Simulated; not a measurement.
# Zr2PdS3: a trial structure relaxed, part 2 of 3

Where does this trial cell of Zr2PdS3 go when cell and atoms are let free?

DFT PBE, scalar-relativistic, plane waves, PAW. The steps go on from the part before.

## Step 4: Coarse relaxation

File input.yaml:

```yaml
crystal:
  lattice:
    - [4.81526313, 0.0, 0.0]
    - [-2.40763156, 4.1701402, 0.0]
    - [0.0, 0.0, 6.73358181]
  atoms:
    - { symbol: Zr, position: [0.0, 0.0, 0.31384023] }
    - { symbol: Zr, position: [0.0, 0.0, 0.68615977] }
    - { symbol: Pd, position: [0.0, 0.0, 0.0] }
    - { symbol: S, position: [0.5, 0.0, 0.5] }
    - { symbol: S, position: [0.0, 0.5, 0.5] }
    - { symbol: S, position: [0.5, 0.5, 0.5] }
basis:
  ecutwfc: 420
kpoints:
  mp_grid: { grid: [6, 6, 4] }
hamiltonian:
  xc: pbe
scf:
  occupations: { method: gaussian, width: 0.1 }
  lower_state_search: "off"
output:
  forces: true
  stress: true
  eigenvalues: true
relax:
  adjacent_minimum: "off"
  f_tol: 0.04
  max_steps: 70
  cell: { stress_tol: 0.4 }
```

The run is started by

```sh
> dft run input.yaml --threads 1 --pin off --max-ram 2560MiB --backend cpu --events-out ev --progress --plain --runs-dir out
```

Standard output:

```text
Warning: RAYON_NUM_THREADS=1 ignored (pool sized by the plan → 1); use --threads N
Engine: dft, aarch64-unknown-linux-gnu
Pseudopotentials: kind: paw
Pseudopotential: Zr, paw, valence charge 12, recommended cutoff 420 eV (normal), Zr.paw
Pseudopotential: Pd, paw, valence charge 18, recommended cutoff 420 eV (normal), Pd.paw
Pseudopotential: S, paw, valence charge 6, recommended cutoff 420 eV (normal), S.paw
Functional definition: PBE
  parameter kappa = 0.804
  parameter beta = 0.06672455060314922
  exchange = pbe_x(kappa = kappa, mu = beta*pi^2/3)
  correlation = pbe_c(beta = beta)
Crystal: 6 atoms, lattice volume = 135.212 Å³
Basis set: ecut = 420 eV, 2579 PW (Γ), exchange–correlation on 72×72×96 points (8 copies of the dense FFT grid, shifted against one another)
Bands: 36, of which v1, the nominal top of the filled ones, is band 30 counted from 1 (29 counted from 0)
Symmetry: 24 space group operations
Space group: P6/mmm (ITA 191), of the structure as read, at distance tolerance 5.1e-5 Å
k-points: 21 of 144
Non-local potential: Zr, projectors of the file, l = 0: 3, l = 1: 2, l = 2: 2, l = 3: 2
Non-local potential: Pd, projectors of the file, l = 0: 2, l = 1: 2, l = 2: 2, l = 3: 1
Non-local potential: S, projectors of the file, l = 0: 2, l = 1: 2, l = 2: 2
PAW form: soft (Blöchl's): semilocal exchange-correlation on the pseudo side does not see the compensation charge
PAW one-centre angular grid: Zr, 590 points (default); XC on 64 Gauss nodes
PAW one-centre angular grid: Pd, 590 points (default); XC on 64 Gauss nodes
PAW one-centre angular grid: S, 110 points (default); XC on 64 Gauss nodes
Initial density: superposition of atomic densities (neutral atoms: chi_scale 0, normalization atom), corrected by the library's trained network
Initial wavefunctions: pseudopotential atomic-orbital guess
Functional: x = pbe(κ = 0.804, μ = 0.2195149727645171), c = pbe(β = 0.06672455060314922)
SCF iter   1: F=—  HF=-18042.079702 eV  |F-HF|=—  |Δ(HF+E_count)|=         —  Δρ=1.45e-2  dr2=5.33e-1  ethr=1.77e-3  ⟨swp⟩=6.7  Hψ=3399  notcnv=0
preconditioner: auto → LDOS  [metal: Δε(μ)=0.034 eV  Ē_g=7.413 eV  σ=0.100 eV  W_gap=0.19  n_scr=22 (ndim 8)  ℏωp=19.2 eV  f_vac=0.115  D(μ)=4.03/eV (n_scr^D=22)  β→1.0]
SCF iter   2: F=—  HF=-18041.982097 eV  |F-HF|=—  |Δ(HF+E_count)|=   9.76e-2  Δρ=6.08e-3  dr2=5.76e-2  ethr=8.88e-4  ⟨swp⟩=3.2  Hψ=1438  notcnv=0  defer=23
SCF iter   3: F=—  HF=-18041.993558 eV  |F-HF|=—  |Δ(HF+E_count)|=   1.15e-2  Δρ=7.17e-3  dr2=7.43e-2  ethr=9.59e-5  ⟨swp⟩=2.0  Hψ=1453  notcnv=0  defer=23
SCF iter   4: F=—  HF=-18041.979389 eV  |F-HF|=—  |Δ(HF+E_count)|=   1.42e-2  Δρ=2.37e-3  dr2=1.00e-2  ethr=9.59e-5  ⟨swp⟩=2.0  Hψ=1586  notcnv=0  defer=21
SCF iter   5: F=—  HF=-18041.978193 eV  |F-HF|=—  |Δ(HF+E_count)|=   1.20e-3  Δρ=4.23e-4  dr2=2.85e-4  ethr=1.67e-5  ⟨swp⟩=2.0  Hψ=977  notcnv=0  defer=21
SCF iter   6: F=—  HF=-18041.978180 eV  |F-HF|=—  |Δ(HF+E_count)|=   1.29e-5  Δρ=1.07e-4  dr2=9.99e-6  ethr=4.75e-7  ⟨swp⟩=2.0  Hψ=1234  notcnv=0  defer=21
SCF iter   7: F=—  HF=-18041.978364 eV  |F-HF|=—  |Δ(HF+E_count)|=   1.84e-4  Δρ=2.57e-5  dr2=4.84e-7  ethr=1.66e-8  ⟨swp⟩=2.0  Hψ=1268  notcnv=0  defer=21
SCF iter   8: F=-18041.978364 eV  HF=-18041.978364 eV  |F-HF|=5.71e-10  |Δ(HF+E_count)|=   5.42e-7  Δρ=3.84e-6  dr2=1.30e-8  ethr=1.67e-10  ⟨swp⟩=18.3  Hψ=3855  notcnv=0
SCF 1 converged in 8 iterations: F = -18041.978364 eV  dr2 = 1.30e-8
relax step   1: F+E_penalty+E_count = -18041.97836434 eV  Δ(F+E_penalty+E_count) = +0.000e0 eV  max|allowed force component| = 4.923e0 eV/Å  Δτ_max = 0.0000 Å  P = +22.467 GPa  Ω = 135.212 Å³  (8 SCF iters, dr2 threshold 1.00e-7 eV, accepted)
Crystal: 6 atoms, lattice volume = 147.628 Å³
Basis set: ecut = 420 eV, 2921 PW (Γ), exchange–correlation on 72×72×96 points (8 copies of the dense FFT grid, shifted against one another)
Initial density: handed on by an earlier stage of this run
Initial wavefunctions: those handed on with the density
iter 1 solved again at ethr=4.55e-4 eV; its pass at ethr=3.10e-3 eV (dr2=2.73e-1 eV) is discarded
SCF iter   1: F=—  HF=-18043.944357 eV  |F-HF|=—  |Δ(HF+E_count)|=         —  Δρ=1.10e-2  dr2=2.77e-1  ethr=4.55e-4  ⟨swp⟩=1.8  Hψ=4008  notcnv=0
preconditioner: auto → LDOS  [insulator: Δε(μ)=0.150 eV  Ē_g=6.940 eV  σ=0.100 eV  W_gap=0.56  n_scr=34 (ndim 8)  ℏωp=18.3 eV  f_vac=0.158  D(μ)=4.12/eV (n_scr^D=22)  ε∞_Penn≈8.0  β→1.0]
SCF iter   2: F=—  HF=-18043.897277 eV  |F-HF|=—  |Δ(HF+E_count)|=   4.71e-2  Δρ=6.69e-3  dr2=6.56e-2  ethr=4.55e-4  ⟨swp⟩=2.2  Hψ=1163  notcnv=0
SCF iter   3: F=—  HF=-18043.891318 eV  |F-HF|=—  |Δ(HF+E_count)|=   5.96e-3  Δρ=3.03e-3  dr2=1.39e-2  ethr=1.09e-4  ⟨swp⟩=2.0  Hψ=1555  notcnv=0  defer=5
SCF iter   4: F=—  HF=-18043.888939 eV  |F-HF|=—  |Δ(HF+E_count)|=   2.38e-3  Δρ=7.84e-4  dr2=9.70e-4  ethr=2.32e-5  ⟨swp⟩=2.0  Hψ=934  notcnv=0  defer=5
SCF iter   5: F=—  HF=-18043.888969 eV  |F-HF|=—  |Δ(HF+E_count)|=   2.94e-5  Δρ=2.70e-4  dr2=7.76e-5  ethr=1.62e-6  ⟨swp⟩=2.3  Hψ=1192  notcnv=0  defer=5
SCF iter   6: F=—  HF=-18043.888985 eV  |F-HF|=—  |Δ(HF+E_count)|=   1.70e-5  Δρ=1.18e-4  dr2=7.86e-6  ethr=1.29e-7  ⟨swp⟩=2.0  Hψ=1234  notcnv=0  defer=5
SCF iter   7: F=—  HF=-18043.888991 eV  |F-HF|=—  |Δ(HF+E_count)|=   5.98e-6  Δρ=3.89e-5  dr2=1.74e-6  ethr=1.31e-8  ⟨swp⟩=2.0  Hψ=1231  notcnv=0  defer=5
SCF iter   8: F=-18043.888992 eV  HF=-18043.888992 eV  |F-HF|=5.82e-9  |Δ(HF+E_count)|=   7.84e-8  Δρ=1.08e-5  dr2=1.14e-7  ethr=1.00e-9  ⟨swp⟩=9.4  Hψ=3401  notcnv=0
the search or the solves at the SCF's close seem to have found levels that the self-consistency loop had missed (the run counts 1). By its estimate they hold under 1e-12 electrons; where the run keeps them, the occupations were computed again with them
SCF 2 converged in 8 iterations: F = -18043.888992 eV  dr2 = 1.14e-7
relax step   2: F+E_penalty+E_count = -18043.88899155 eV  Δ(F+E_penalty+E_count) = -1.911e0 eV  max|allowed force component| = 2.309e-1 eV/Å  Δτ_max = 0.0834 Å  P = +11.070 GPa  Ω = 147.628 Å³  energy of the carried Pulay correction = -3.161e-3 eV  (8 SCF iters, dr2 threshold 6.00e-7 eV, accepted)
Crystal: 6 atoms, lattice volume = 164.235 Å³
Basis set: ecut = 420 eV, 3235 PW (Γ), exchange–correlation on 72×72×96 points (8 copies of the dense FFT grid, shifted against one another)
iter 1 solved again at ethr=2.27e-3 eV; its pass at ethr=3.10e-3 eV (dr2=1.36e0 eV) is discarded
SCF iter   1: F=—  HF=-18044.823357 eV  |F-HF|=—  |Δ(HF+E_count)|=         —  Δρ=1.62e-2  dr2=1.38e0  ethr=2.27e-3  ⟨swp⟩=1.0  Hψ=3830  notcnv=0
preconditioner: auto → LDOS  [insulator: Δε(μ)=0.136 eV  Ē_g=6.532 eV  σ=0.100 eV  W_gap=0.62  n_scr=34 (ndim 8)  ℏωp=17.4 eV  f_vac=0.181  D(μ)=3.25/eV (n_scr^D=22)  ε∞_Penn≈8.1  β→1.0]
SCF iter   2: F=—  HF=-18044.623915 eV  |F-HF|=—  |Δ(HF+E_count)|=   1.99e-1  Δρ=1.41e-2  dr2=4.60e-1  ethr=2.27e-3  ⟨swp⟩=2.7  Hψ=1237  notcnv=0
SCF iter   3: F=—  HF=-18044.584629 eV  |F-HF|=—  |Δ(HF+E_count)|=   3.93e-2  Δρ=8.07e-3  dr2=1.35e-1  ethr=7.66e-4  ⟨swp⟩=2.0  Hψ=1280  notcnv=0  defer=12
SCF iter   4: F=—  HF=-18044.565271 eV  |F-HF|=—  |Δ(HF+E_count)|=   1.94e-2  Δρ=1.76e-3  dr2=9.91e-3  ethr=2.25e-4  ⟨swp⟩=2.0  Hψ=979  notcnv=0  defer=12
SCF iter   5: F=—  HF=-18044.564133 eV  |F-HF|=—  |Δ(HF+E_count)|=   1.14e-3  Δρ=5.66e-4  dr2=3.29e-4  ethr=1.65e-5  ⟨swp⟩=2.0  Hψ=1078  notcnv=0  defer=12
SCF iter   6: F=—  HF=-18044.564116 eV  |F-HF|=—  |Δ(HF+E_count)|=   1.73e-5  Δρ=2.25e-4  dr2=4.55e-5  ethr=5.48e-7  ⟨swp⟩=2.0  Hψ=1263  notcnv=0  defer=10
SCF iter   7: F=—  HF=-18044.564140 eV  |F-HF|=—  |Δ(HF+E_count)|=   2.39e-5  Δρ=7.51e-5  dr2=4.11e-6  ethr=7.58e-8  ⟨swp⟩=2.0  Hψ=1241  notcnv=0  defer=10
SCF iter   8: F=-18044.564143 eV  HF=-18044.564143 eV  |F-HF|=6.81e-8  |Δ(HF+E_count)|=   2.68e-6  Δρ=1.82e-5  dr2=3.52e-7  ethr=1.00e-9  ⟨swp⟩=9.3  Hψ=3558  notcnv=0
SCF 3 converged in 8 iterations: F = -18044.564143 eV  dr2 = 3.52e-7
relax step   3: F+E_penalty+E_count = -18044.56414262 eV  Δ(F+E_penalty+E_count) = -6.752e-1 eV  max|allowed force component| = 1.060e0 eV/Å  Δτ_max = 0.0214 Å  P = +2.319 GPa  Ω = 164.235 Å³  energy of the carried Pulay correction = -6.982e-3 eV  (8 SCF iters, dr2 threshold 6.00e-7 eV, accepted)
Crystal: 6 atoms, lattice volume = 169.685 Å³
Basis set: ecut = 420 eV, 3343 PW (Γ), exchange–correlation on 72×72×96 points (8 copies of the dense FFT grid, shifted against one another)
iter 1 solved again at ethr=6.74e-5 eV; its pass at ethr=3.10e-3 eV (dr2=4.05e-2 eV) is discarded
SCF iter   1: F=—  HF=-18044.662538 eV  |F-HF|=—  |Δ(HF+E_count)|=         —  Δρ=3.92e-3  dr2=4.07e-2  ethr=6.74e-5  ⟨swp⟩=1.9  Hψ=3808  notcnv=0
preconditioner: auto → LDOS  [metal: Δε(μ)=0.077 eV  Ē_g=6.167 eV  σ=0.100 eV  W_gap=0.40  n_scr=34 (ndim 8)  ℏωp=17.1 eV  f_vac=0.188  D(μ)=3.76/eV (n_scr^D=22)  β→1.0]
SCF iter   2: F=—  HF=-18044.661538 eV  |F-HF|=—  |Δ(HF+E_count)|=   1.00e-3  Δρ=4.41e-3  dr2=3.95e-2  ethr=6.74e-5  ⟨swp⟩=2.0  Hψ=1371  notcnv=0
SCF iter   3: F=—  HF=-18044.655712 eV  |F-HF|=—  |Δ(HF+E_count)|=   5.83e-3  Δρ=7.51e-4  dr2=1.15e-3  ethr=6.58e-5  ⟨swp⟩=2.0  Hψ=1097  notcnv=0
SCF iter   4: F=—  HF=-18044.655567 eV  |F-HF|=—  |Δ(HF+E_count)|=   1.45e-4  Δρ=2.42e-4  dr2=7.56e-5  ethr=1.92e-6  ⟨swp⟩=2.0  Hψ=1023  notcnv=0
SCF iter   5: F=—  HF=-18044.655396 eV  |F-HF|=—  |Δ(HF+E_count)|=   1.71e-4  Δρ=9.51e-5  dr2=9.80e-6  ethr=1.26e-7  ⟨swp⟩=2.0  Hψ=1218  notcnv=0
SCF iter   6: F=—  HF=-18044.655400 eV  |F-HF|=—  |Δ(HF+E_count)|=   3.23e-6  Δρ=4.18e-5  dr2=1.29e-6  ethr=1.63e-8  ⟨swp⟩=2.0  Hψ=1237  notcnv=0
SCF iter   7: F=-18044.655400 eV  HF=-18044.655401 eV  |F-HF|=5.95e-8  |Δ(HF+E_count)|=   8.43e-7  Δρ=1.21e-5  dr2=2.00e-7  ethr=1.00e-9  ⟨swp⟩=7.5  Hψ=3213  notcnv=0
SCF 4 converged in 7 iterations: F = -18044.655400 eV  dr2 = 2.00e-7
relax step   4: F+E_penalty+E_count = -18044.65540046 eV  Δ(F+E_penalty+E_count) = -9.126e-2 eV  max|allowed force component| = 3.653e-1 eV/Å  Δτ_max = 0.0271 Å  P = +0.497 GPa  Ω = 169.685 Å³  energy of the carried Pulay correction = -8.147e-3 eV  (7 SCF iters, dr2 threshold 6.00e-7 eV, accepted)
Crystal: 6 atoms, lattice volume = 171.434 Å³
Basis set: ecut = 420 eV, 3379 PW (Γ), exchange–correlation on 72×72×96 points (8 copies of the dense FFT grid, shifted against one another)
iter 1 solved again at ethr=1.18e-5 eV; its pass at ethr=3.10e-3 eV (dr2=7.07e-3 eV) is discarded
SCF iter   1: F=—  HF=-18044.669814 eV  |F-HF|=—  |Δ(HF+E_count)|=         —  Δρ=1.99e-3  dr2=6.61e-3  ethr=1.18e-5  ⟨swp⟩=2.1  Hψ=3976  notcnv=0
preconditioner: auto → LDOS  [metal: Δε(μ)=0.085 eV  Ē_g=6.081 eV  σ=0.100 eV  W_gap=0.43  n_scr=34 (ndim 8)  ℏωp=17.0 eV  f_vac=0.192  D(μ)=4.05/eV (n_scr^D=22)  β→1.0]
SCF iter   2: F=—  HF=-18044.670101 eV  |F-HF|=—  |Δ(HF+E_count)|=   2.87e-4  Δρ=2.13e-3  dr2=8.72e-3  ethr=1.10e-5  ⟨swp⟩=2.0  Hψ=1375  notcnv=0
SCF iter   3: F=—  HF=-18044.668800 eV  |F-HF|=—  |Δ(HF+E_count)|=   1.30e-3  Δρ=3.46e-4  dr2=1.84e-4  ethr=1.10e-5  ⟨swp⟩=2.0  Hψ=1323  notcnv=0
SCF iter   4: F=—  HF=-18044.668602 eV  |F-HF|=—  |Δ(HF+E_count)|=   1.98e-4  Δρ=1.45e-4  dr2=1.73e-5  ethr=3.06e-7  ⟨swp⟩=2.0  Hψ=1151  notcnv=0
SCF iter   5: F=—  HF=-18044.668612 eV  |F-HF|=—  |Δ(HF+E_count)|=   9.76e-6  Δρ=5.96e-5  dr2=4.99e-6  ethr=2.88e-8  ⟨swp⟩=2.0  Hψ=1260  notcnv=0
SCF iter   6: F=-18044.668613 eV  HF=-18044.668613 eV  |F-HF|=5.18e-8  |Δ(HF+E_count)|=   3.15e-7  Δρ=1.71e-5  dr2=2.53e-7  ethr=1.00e-9  ⟨swp⟩=4.5  Hψ=3475  notcnv=0
SCF 5 converged in 6 iterations: F = -18044.668613 eV  dr2 = 2.53e-7
relax step   5: F+E_penalty+E_count = -18044.66861258 eV  Δ(F+E_penalty+E_count) = -1.321e-2 eV  max|allowed force component| = 2.089e-2 eV/Å  Δτ_max = 0.0160 Å  P = -0.041 GPa  Ω = 171.434 Å³  energy of the carried Pulay correction = -8.512e-3 eV  (6 SCF iters, dr2 threshold 6.00e-7 eV, accepted)
Basis set: ecut = 420 eV, 3379 PW (Γ), exchange–correlation on 72×72×108 points (8 copies of the dense FFT grid, shifted against one another)
Initial wavefunctions: pseudopotential atomic-orbital guess (no wavefunctions were taken with the density)
iter 1 solved again at ethr=5.78e-7 eV; its pass at ethr=3.10e-3 eV (dr2=3.47e-4 eV) is discarded
SCF iter   1: F=—  HF=-18044.682002 eV  |F-HF|=—  |Δ(HF+E_count)|=         —  Δρ=4.08e-4  dr2=4.21e-5  ethr=5.78e-7  ⟨swp⟩=3.8  Hψ=5159  notcnv=0
preconditioner: auto → LDOS  [metal: Δε(μ)=0.082 eV  Ē_g=6.069 eV  σ=0.100 eV  W_gap=0.42  n_scr=34 (ndim 8)  ℏωp=17.0 eV  f_vac=0.190  D(μ)=4.04/eV (n_scr^D=22)  β→1.0]
SCF iter   2: F=—  HF=-18044.684504 eV  |F-HF|=—  |Δ(HF+E_count)|=   2.50e-3  Δρ=2.38e-4  dr2=9.91e-5  ethr=7.01e-8  ⟨swp⟩=2.3  Hψ=1395  notcnv=0
SCF iter   3: F=—  HF=-18044.684485 eV  |F-HF|=—  |Δ(HF+E_count)|=   1.89e-5  Δρ=9.51e-5  dr2=1.79e-5  ethr=7.01e-8  ⟨swp⟩=2.0  Hψ=1382  notcnv=0
SCF iter   4: F=—  HF=-18044.684487 eV  |F-HF|=—  |Δ(HF+E_count)|=   2.09e-6  Δρ=2.40e-5  dr2=9.89e-7  ethr=2.99e-8  ⟨swp⟩=2.0  Hψ=941  notcnv=0
SCF iter   5: F=—  HF=-18044.684485 eV  |F-HF|=—  |Δ(HF+E_count)|=   2.39e-6  Δρ=2.98e-6  dr2=1.70e-8  ethr=1.65e-9  ⟨swp⟩=2.0  Hψ=1333  notcnv=0
SCF iter   6: F=-18044.684485 eV  HF=-18044.684485 eV  |F-HF|=2.18e-11  |Δ(HF+E_count)|=  5.46e-10  Δρ=4.60e-7  dr2=5.04e-10  ethr=6.40e-12  ⟨swp⟩=6.0  Hψ=3101  notcnv=0
SCF 6 converged in 6 iterations: F = -18044.684485 eV  dr2 = 5.04e-10
relax step   6: F+E_penalty+E_count = -18044.68448487 eV  Δ(F+E_penalty+E_count) = -1.587e-2 eV  max|allowed force component| = 2.348e-2 eV/Å  Δτ_max = 0.0000 Å  P = +0.089 GPa  Ω = 171.434 Å³  stress off target by 1.59e-1 GPa  SCF on the basis re-selected at this cell (its energy is not comparable with the rows above)  (6 SCF iters)
basis re-selected at this cell: Δ(F+E_penalty+E_count) = -1.587e-2 eV, ΔP = +0.130 GPa vs the last step (what re-selecting the basis moved, of the pressure what is left beyond the Pulay correction that the steps carried, after the strain that the cell walked since its last selection, with what the two solves' SCF thresholds leave and, on support functions, any second-order correction that the steps lacked; it is no measure of the basis error at this ecutwfc). The dense FFT grid was sized anew with the basis: this SCF ran on 36×36×54 points, the steps before it on 36×36×48, so part of this shift can come from that change (see relax.cell in the input reference). This SCF's stress stands 1.59e-1 GPa from its target on what of the cell is left free (relax.cell.stress_tol is 4.00e-1 GPa) and its largest allowed force component is 2.35e-2 eV/Å (relax.f_tol is 4.00e-2 eV/Å): within both
SCF converged after 6 iterations
Free energy (F): -18044.684485 eV
Harris-Foulkes:  -18044.684485 eV  (|F-HF|=2.18e-11)
Internal energy: -18044.664297 eV  (E = F + TS)
E sigma→0 (E₀):  -18044.674391 eV
Entropy (-TS):   -0.020188 eV (-3.365 meV/atom)
Fermi energy:    6.981039 eV
--- Per-component energies (eV) ---
  E_band       = -764.987927
  E_kinetic    = 1503.350250
  E_local      = -6416.339936  (includes V_loc(G=0)·N_el)
  E_nonlocal   = 466.485477
  E_hartree    = 2521.692973
  E_xc         = -781.394996
  E_vxc        = -853.107037  (∫ρ·V_xc dr)
  E_paw        = -11461.022004  (= ΣΔE_a)
  E_vpaw       = -508.762899  (= ΣTr[D̂ρ^β])
  E_aug_tail   = 0.000256  (compensation charges beyond the density's cutoff)
  E_ewald      = -3877.436316
  E_smearing   = -0.020188  (= −TS)
  E_closure    = 0.000000  (closes the sum)
  Σ components = -18044.684485   (vs F -18044.684485, Δ=0.00e0)
--- Forces (eV/Å), atoms counted from 1 ---
  atom   1  Zr     0.00000000    -0.00000000    -0.02348202
  atom   2  Zr     0.00000000    -0.00000000     0.02348202
  atom   3  Pd     0.00000000     0.00000000     0.00000000
  atom   4  S      0.00000000     0.00000000     0.00000000
  atom   5  S     -0.00000000     0.00000000     0.00000000
  atom   6  S      0.00000000    -0.00000000     0.00000000
  max |Σ_I F_I| component: 1.16e-18 eV/Å
--- Stress (GPa, compression-positive) ---
        0.053549       0.000000       0.000000
        0.000000       0.053549       0.000000
        0.000000       0.000000       0.158777
  P = ⅓ Tr σ = 0.0886 GPa (0.886 kbar)
--- Band table (eV; the first three rows and the last of 21) ---
  k-point 0: bands = ["-77.0224", "-43.3675", "-43.0794", "-42.7590", "-42.5418", "-42.5418", "-21.6432", "-21.2040", "-21.2040", "-20.9924", "-20.9924", "-20.1830", "-9.3775", "-5.2737", "-5.2737", "-1.2707", "0.0029", "0.0029", "0.9083", "2.7500", "3.9756", "3.9756", "4.0449", "4.0449", "5.1837", "5.1837", "5.2406", "7.3541", "7.3747", "7.3747", "7.6684", "8.0085", "8.0085", "9.0778", "9.1170", "9.8124"]
  k-point 1: bands = ["-77.0224", "-43.3914", "-43.0221", "-42.7926", "-42.5418", "-42.5418", "-21.6219", "-21.2046", "-21.2046", "-20.9918", "-20.9918", "-20.2089", "-9.3769", "-5.2736", "-5.2736", "-1.2707", "-0.0040", "-0.0040", "0.8915", "3.0964", "3.9567", "3.9567", "4.0352", "4.0352", "5.2195", "5.2195", "5.4215", "6.5890", "7.6581", "7.6581", "7.6684", "7.9440", "7.9760", "7.9760", "9.3419", "9.3419"]
  k-point 2: bands = ["-77.0224", "-43.4109", "-42.9435", "-42.8520", "-42.5418", "-42.5418", "-21.5999", "-21.2052", "-21.2052", "-20.9911", "-20.9911", "-20.2357", "-9.3763", "-5.2736", "-5.2736", "-1.2707", "-0.0108", "-0.0108", "0.8751", "3.6201", "3.9386", "3.9386", "4.0259", "4.0259", "5.2548", "5.2548", "5.5392", "5.8040", "7.4121", "7.6685", "7.9436", "7.9436", "8.2812", "8.2812", "8.5575", "8.5575"]
  k-point 20: bands = ["-77.0224", "-43.4108", "-42.9433", "-42.8519", "-42.5419", "-42.5419", "-21.5959", "-21.2157", "-21.2157", "-20.9946", "-20.9946", "-20.2353", "-7.8867", "-7.8867", "-5.6169", "1.1540", "1.1540", "1.6439", "2.5840", "2.5840", "3.6230", "3.8148", "3.8148", "3.9922", "5.0297", "5.0297", "5.2246", "5.2246", "5.9018", "6.8119", "6.8284", "7.1965", "7.1965", "7.8479", "7.8479", "7.9941"]
--- Relaxed structure (5 steps of the walk, 5 accepted, 1 SCFs on fresh bases) ---
  F+E_penalty+E_count = -18044.68448487 eV   max|allowed force component| = 2.348e-2 eV/Å   (the final SCF, on the basis selected at the relaxed cell)
  cell:  # Å, volume = 171.4344 Å³
    - [5.113610723067583, -3.065610813482826e-9, 0.0]
    - [-2.556805358878895, 4.428516792773845, 0.0]
    - [0.0, 0.0, 7.570279295593264]
  atoms:
    - { symbol: Zr, position: [-7.148933088975543e-35, -5.08342715287901e-35, 0.3294558859243102] }
    - { symbol: Zr, position: [1.6848882510055157e-34, -5.083427136266685e-35, 0.6705441140756895] }
    - { symbol: Pd, position: [5.2554139596394355e-34, 2.5705784636166144e-34, 0.0] }
    - { symbol: S, position: [0.5, -5.169878828456423e-26, 0.49999999999999994] }
    - { symbol: S, position: [0.0, 0.5, 0.49999999999999994] }
    - { symbol: S, position: [0.4999999999999999, 0.5, 0.49999999999999994] }
```

It took 51 s on 1 thread of Arm Neoverse V1, shared host; peak memory 0.47 GiB.

Step by step:

```
step  energy from step 1 (eV/cell)  largest force component (eV/Å)  pressure (GPa)  volume (Å³)
   1                        0.0000                          4.9228           22.47       135.21
   2                       -1.9106                          0.2309           11.07       147.63
   3                       -2.5858                          1.0598            2.32       164.23
   4                       -2.6770                          0.3653            0.50       169.69
   5                       -2.6902                          0.0209           -0.04       171.43
   6                       -2.7061                          0.0235            0.09       171.43
```

Step 1 is the start. Step 6 repeats the geometry before it on a plane-wave basis chosen anew for that cell, so its energy need not be comparable with the rows above.

|  | before | after | change |
| --- | --- | --- | --- |
| a (Å) | 4.815 | 5.114 | +6.2 % |
| b (Å) | 4.815 | 5.114 | +6.2 % |
| c (Å) | 6.734 | 7.570 | +12.4 % |
| volume (Å³/atom) | 22.54 | 28.57 | +26.8 % |
| shortest distance (Å) | 2.113 | 2.494 | +18.0 % |
| space group (0.01 Å) | P6/mmm | P6/mmm | same |

The run keeps the 24 symmetry operations of the start, so it could not have lowered the symmetry.

(Part 2 of 3 ends here.)
